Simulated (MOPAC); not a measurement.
# CH5FSSn (SMILES [CH3][SnH]([F])[SH]): MNDO

What is the vertical ionisation energy of CH5FSSn at MNDO? 

The calculation is run with MOPAC 23.2.5.

2 further runs of the same task are left out: 2 set aside as unsound or not needed.

### 1 The structure to begin with

CH5FSSn has 9 atoms, charge 0, and is taken as a singlet. As SMILES, `[CH3][SnH]([F])[SH]`. The shape was relaxed beforehand at MNDO. This is one conformer, not always the lowest.

Bond lengths: C1–Sn2 2.072 Å, Sn2–F3 1.909 Å, Sn2–S4 2.284 Å, C1–H5 1.102 Å, C1–H6 1.102 Å, C1–H7 1.102 Å, Sn2–H8 1.594 Å, S4–H9 1.299 Å. Some angles: C1–Sn2–F3 106.8°, C1–Sn2–S4 113.0°, F3–Sn2–S4 105.5°, C1–Sn2–H8 115.3°, F3–Sn2–H8 103.5°, S4–Sn2–H8 111.6°, Sn2–C1–H5 108.6°, Sn2–C1–H6 109.7°, Sn2–C1–H7 108.7°, Sn2–S4–H9 102.5°.

### 2 The harmonic vibrations at MNDO

job.mop

```
force thermo(200,600,200) singlet mndo aux(precision=6) threads=1
frequencies of CH5FSSn
[CH3][SnH]([F])[SH]
C     -0.060249 +1     0.553702 +1    -1.274814 +1
Sn     0.374977 +1    -0.687547 +1     0.326004 +1
F      1.972459 +1    -0.015303 +1     1.127322 +1
S     -1.208898 +1    -0.613758 +1     1.970561 +1
H     -0.973851 +1     0.184326 +1    -1.768308 +1
H     -0.217875 +1     1.583117 +1    -0.915266 +1
H      0.785804 +1     0.528024 +1    -1.981200 +1
H      0.753401 +1    -2.187485 +1    -0.057984 +1
H     -0.537901 +1    -0.973496 +1     3.022494 +1
```

Started as:

```
mopac job.mop
```

job.out:

```text
MOPAC v23.2.5
MNDO CALCULATION RESULTS
[...]
           Empirical Formula: C H5 Sn F S  =     9 atoms
      MOLECULAR POINT GROUP   :   C1
[...]
 DIPOLE           X         Y         Z       TOTAL
 POINT-CHG.    -2.324    -3.675     0.080     4.349
 HYBRID         1.186     1.946    -0.980     2.480
 SUM           -1.139    -1.729    -0.900     2.258
          GRADIENT NORM =   0.01452
[...]
          ZERO POINT ENERGY      36.192 KCAL/MOL
[...]
 FREQUENCY            81.36         C 1 -- H 5         +33.5% (759.1%)      0.1%
[...]
 FREQUENCY            99.81         C 1 -- Sn2         +22.6% (101.7%)      4.6%
[...]
 FREQUENCY          3013.73         S 4 -- H 9         +99.9% (100.0%)    100.0%
[...]
 FREQUENCY          3302.79         C 1 -- H 7         +68.2% ( 84.9%)     99.3%
[...]
 FREQUENCY          3306.14         C 1 -- H 6         +52.6% ( 74.6%)     97.9%
[...]
 FREQUENCY          3356.78         C 1 -- H 6         +37.5% ( 59.3%)     97.7%
[...]
   TEMP. (K)   PARTITION FUNCTION   H.O.F.    ENTHALPY  HEAT CAPACITY ENTROPY
                                   KCAL/MOL   CAL/MOLE    CAL/K/MOL  CAL/K/MOL
 298.00  VIB.     0.7622D+02                  2808.4742    17.0535    18.0363
         ROT.     0.1966D+06                   888.2803     2.9808    27.2028
         INT.     0.1499D+08                  3696.7545    20.0343    45.2391
         TRA.     0.2468D+28                  1480.4672     4.9680    41.5784
         TOT.                      -34.109    5177.2217    25.0023    86.8175
 200.00  VIB.     0.1521D+02                  1353.0839    12.5098    12.1744
         ROT.     0.1081D+06                   596.1613     2.9808    26.0141
[...]
           FORCE CONSTANT IN CARTESIAN COORDINATES (Millidynes/A)
    ATOM   CHEMICAL       X               Y               Z
   NUMBER   SYMBOL  FORCE CONSTANT  FORCE CONSTANT  FORCE CONSTANT
      1       C        5.176393        8.747552        8.708046
      2      Sn        4.892186        5.721762        4.280166
      3       F        0.617555        4.399069        0.235595
      4       S        4.727487        1.664101        1.952880
      5       H        1.129397        5.589544        0.688338
      6       H        1.191755        1.865206        4.360285
      7       H        1.124979        1.928544        4.330782
      8       H        0.658466        0.605249        1.810452
      9       H        4.275953        1.043706        0.236231
[...]
 * JOB ENDED NORMALLY *
[...]
```

Run time: 0.12 s. Hardware: 1 thread of Arm Neoverse V1, shared host.

### 3 The doublet cation: the energy at MNDO

run.mop

```
MNDO DOUBLET CHARGE=1 DISP 1SCF AUX(PRECISION=9) THREADS=1


C     -0.060249 +1     0.553702 +1    -1.274814 +1
Sn     0.374977 +1    -0.687547 +1     0.326004 +1
F      1.972459 +1    -0.015303 +1     1.127322 +1
S     -1.208898 +1    -0.613758 +1     1.970561 +1
H     -0.973851 +1     0.184326 +1    -1.768308 +1
H     -0.217875 +1     1.583117 +1    -0.915266 +1
H      0.785804 +1     0.528024 +1    -1.981200 +1
H      0.753401 +1    -2.187485 +1    -0.057984 +1
H     -0.537901 +1    -0.973496 +1     3.022494 +1
```

Started as:

```
mopac run.mop
```

run.out:

```text
MOPAC v23.2.5
MNDO CALCULATION RESULTS
[...]
           Empirical Formula: C H5 Sn F S  =     9 atoms
      MOLECULAR POINT GROUP   :   C1
[...]
     SCF FIELD WAS ACHIEVED
[...]
                              SUM =        187.78892 KCAL/MOL = FINAL HEAT OF FORMATION
          TOTAL ENERGY            =       -992.44565 EV
          ELECTRONIC ENERGY       =      -2384.07395 EV
          CORE-CORE REPULSION     =       1391.62831 EV
          COSMO AREA              =        130.05 SQUARE ANGSTROMS
          COSMO VOLUME            =        122.49 CUBIC ANGSTROMS
          IONIZATION POTENTIAL    =         16.663048 EV
          ALPHA SOMO LUMO (EV)    =        -16.663 -7.961
          BETA  SOMO LUMO (EV)    =        -16.733 -8.924
          NO. OF ALPHA ELECTRONS  =         13
          NO. OF BETA  ELECTRONS  =         12
          MOLECULAR WEIGHT        =        186.7989         POINT GROUP:  C1
[...]
                             CARTESIAN COORDINATES
   1    C       -0.060249000     0.553702000    -1.274814000
   2   Sn        0.374977000    -0.687547000     0.326004000
   3    F        1.972459000    -0.015303000     1.127322000
   4    S       -1.208898000    -0.613758000     1.970561000
   5    H       -0.973851000     0.184326000    -1.768308000
   6    H       -0.217875000     1.583117000    -0.915266000
   7    H        0.785804000     0.528024000    -1.981200000
   8    H        0.753401000    -2.187485000    -0.057984000
   9    H       -0.537901000    -0.973496000     3.022494000
           Empirical Formula: C H5 Sn F S  =     9 atoms
      MOLECULAR POINT GROUP   :   C1
[...]
              NET ATOMIC CHARGES AND DIPOLE CONTRIBUTIONS
  ATOM NO.   TYPE          CHARGE      No. of ELECS.   s-Pop       p-Pop
    1          C           0.064083        3.9359     1.24686     2.68905
    2         Sn           0.501590        3.4984     1.49743     2.00098
    3          F          -0.398623        7.3986     1.88885     5.50978
    4          S           0.557444        5.4426     1.86868     3.57388
    5          H           0.052195        0.9478     0.94780
    6          H           0.051182        0.9488     0.94882
    7          H           0.078649        0.9214     0.92135
    8          H           0.042356        0.9576     0.95764
    9          H           0.051124        0.9489     0.94888
 DIPOLE           X         Y         Z       TOTAL
 POINT-CHG.    -7.196    -0.686     0.092     7.229
 HYBRID         2.108    -0.272     1.403     2.546
 SUM           -5.088    -0.958     1.495     5.389
[...]
                    (S**2)  =    0.760344
[...]
 * JOB ENDED NORMALLY *
[...]
```

It took 0.04 s on 1 thread of Arm Neoverse V1, shared host.

### 4 What came out

At MNDO:

```
                                          quantity           value
                    run 2, MNDO: heat of formation  -34.1 kcal/mol
           run 2, MNDO: lowest harmonic wavenumber         81 cm⁻¹
          run 2, MNDO: highest harmonic wavenumber       3357 cm⁻¹
                    run 2, MNDO: zero-point energy    151.4 kJ/mol
                      doublet cation: total energy    -36.47170 Eh
        doublet cation: HOMO energy (over α and β)       -16.66 eV
        doublet cation: LUMO energy (over α and β)        -8.92 eV
                 doublet cation: heat of formation  187.8 kcal/mol
                              doublet cation: ⟨S²⟩           0.760
vertical ionisation energy (to the doublet cation)        9.622 eV
```

What this shows: The vertical ionisation energy comes to 9.62 eV (222 kcal/mol). All 21 modes (run 2, MNDO) are real, so the shape is a minimum at this level.
